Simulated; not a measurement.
# NaTbC: one candidate of a structure search, part 2 of 2

The task: take a trial cell of NaTbC to zero force and stress.

DFT PBE, scalar-relativistic, plane waves, PAW; 4f electrons in the core of a trivalent norm-conserving potential.

**4. Second relaxation, mesh chosen anew**

The input, input.yaml:

```yaml
crystal:
  lattice:
    - [4.1139007417, 0.0, 0.0]
    - [-2.0569503708, 3.5627425509, 0.0]
    - [0.0, 0.0, 6.7764125303]
  atoms:
    - { symbol: Na, position: [0.3333333333, 0.6666666667, 0.75] }
    - { symbol: Na, position: [0.6666666667, 0.3333333333, 0.25] }
    - { symbol: Tb, position: [0.0, 0.0, 0.0] }
    - { symbol: Tb, position: [0.0, 0.0, 0.5] }
    - { symbol: C, position: [0.3333333333, 0.6666666667, 0.25] }
    - { symbol: C, position: [0.6666666667, 0.3333333333, 0.75] }
basis:
  ecutwfc: 690
kpoints:
  mp_grid: { grid: [12, 12, 6] }
hamiltonian:
  xc: pbe
  pseudopotentials:
    kind: paw
    paw: { Tb: "pseudopotentials/pbe/nc/lanthanide_3plus/Tb.nc.paw" }
scf:
  occupations: { method: gaussian, width: 0.1 }
output:
  forces: true
  stress: true
  eigenvalues: true
relax:
  adjacent_minimum: "off"
  f_tol: 0.01
  max_steps: 80
  cell: { stress_tol: 0.05 }
```

On the command line:

```bash
> dft run input.yaml --threads 1 --pin off --max-ram 2560MiB --backend cpu --events-out ev --progress --plain --runs-dir out
```

Output, cut to the lines that bear on the results:

```text
Warning: RAYON_NUM_THREADS=1 ignored (pool sized by the plan → 1); use --threads N
Tb: read from a norm-conserving record beside PAW files; such a site has no one-centre terms, and under a hybrid no exact exchange with its core (scaled_semilocal), whatever hamiltonian.pseudopotentials.frozen_core_exchange says
[...]
Pseudopotentials: kind: paw
Pseudopotential: Na, paw, valence charge 9, recommended cutoff 420 eV (normal), Na.paw
Pseudopotential: Tb, nc, valence charge 11, recommended cutoff 680.284656 eV (normal), <dir>
Pseudopotential: C, paw, valence charge 4, recommended cutoff 420 eV (normal), C.paw
Functional definition: PBE
[...]
Crystal: 6 atoms, lattice volume = 99.320 Å³
Basis set: ecut = 690 eV, 4055 PW (Γ), exchange–correlation on 72×72×120 points (8 copies of the dense FFT grid, shifted against one another)
[...]
       -0.018851      -0.000000       0.000000
        0.000000      -0.018851       0.000000
        0.000000       0.000000       0.046571
  P = ⅓ Tr σ = 0.0030 GPa (0.030 kbar)
--- Band table (eV; the first three rows and the last of 76) ---
[...]
--- Relaxed structure (1 steps of the walk, 1 accepted, 1 SCFs on fresh bases) ---
  F+E_penalty+E_count = -5791.30336688 eV   max|allowed force component| = 8.018e-17 eV/Å   (the final SCF, on the basis selected at the relaxed cell)
  cell:  # Å, volume = 99.3203 Å³
    - [4.113900741665449, -2.886751058110762e-11, 0.0]
    - [-2.0569503708077246, 3.562742550944356, 0.0]
    - [0.0, 0.0, 6.7764125303]
  atoms:
    - { symbol: Na, position: [0.33333333333333337, 0.6666666666666667, 0.7500000000000001] }
    - { symbol: Na, position: [0.6666666666666667, 0.33333333333333337, 0.25] }
    - { symbol: Tb, position: [0.0, 0.0, 0.0] }
    - { symbol: Tb, position: [0.0, 0.0, 0.5] }
    - { symbol: C, position: [0.33333333333333337, 0.6666666666666667, 0.25] }
    - { symbol: C, position: [0.6666666666666667, 0.33333333333333337, 0.7500000000000001] }
```

Wall time 56 s (1 thread of Arm Neoverse V1, shared host); peak memory 0.61 GiB.

Relaxation path:

| step | E - E(step 1) (eV/cell) | largest force component (eV/Å) | pressure (GPa) | volume (Å³) |
| --- | --- | --- | --- | --- |
| 1 | 0.0000 | 0.0000 | 0.00 | 99.32 |
| 2 | 0.0000 | 0.0000 | 0.00 | 99.32 |

Step 1 is the start. Step 2 repeats the geometry before it on a plane-wave basis chosen anew for that cell, so its energy need not be comparable with the rows above.

|  | before | after | change |
| --- | --- | --- | --- |
| a (Å) | 4.114 | 4.114 | 0.0 % |
| b (Å) | 4.114 | 4.114 | 0.0 % |
| c (Å) | 6.776 | 6.776 | 0.0 % |
| volume (Å³/atom) | 16.55 | 16.55 | 0.0 % |
| shortest distance (Å) | 2.375 | 2.375 | 0.0 % |
| space group (0.01 Å) | P6_3/mmc | P6_3/mmc | same |

Forces and stress were held to the start's 24 operations: a distortion of lower symmetry was not tested.

**5. Summary of results**

This closing draws on all 2 parts. Changes of volume or cell count from the first structure of part 1.

| quantity | value |
| --- | --- |
| symmetry at the end (tolerance 0.05 Å) | space group P6_3/mmc (No. 194) |
| conventional cell | a = 4.114 Å, b = 4.114 Å, c = 6.776 Å, α = 90.00°, β = 90.00°, γ = 120.00° |
| volume | 16.55 Å³/atom |
| energy over the elements | +0.72 eV/atom |
| gap on the mesh | none (metal) |

What this shows: The space group P6_3/mmc (No. 194) is kept, and the volume per atom shrinks by 10.5 % from the first guess. With a positive formation energy it can't be a ground state. No finished test with a distortion of lower symmetry is shown, so the end may be a saddle point. The runs treat Tb without spin-orbit coupling. The lanthanide's 4f electrons sit in the core of its potential, so it is trivalent by construction and shows no f bands or moments.
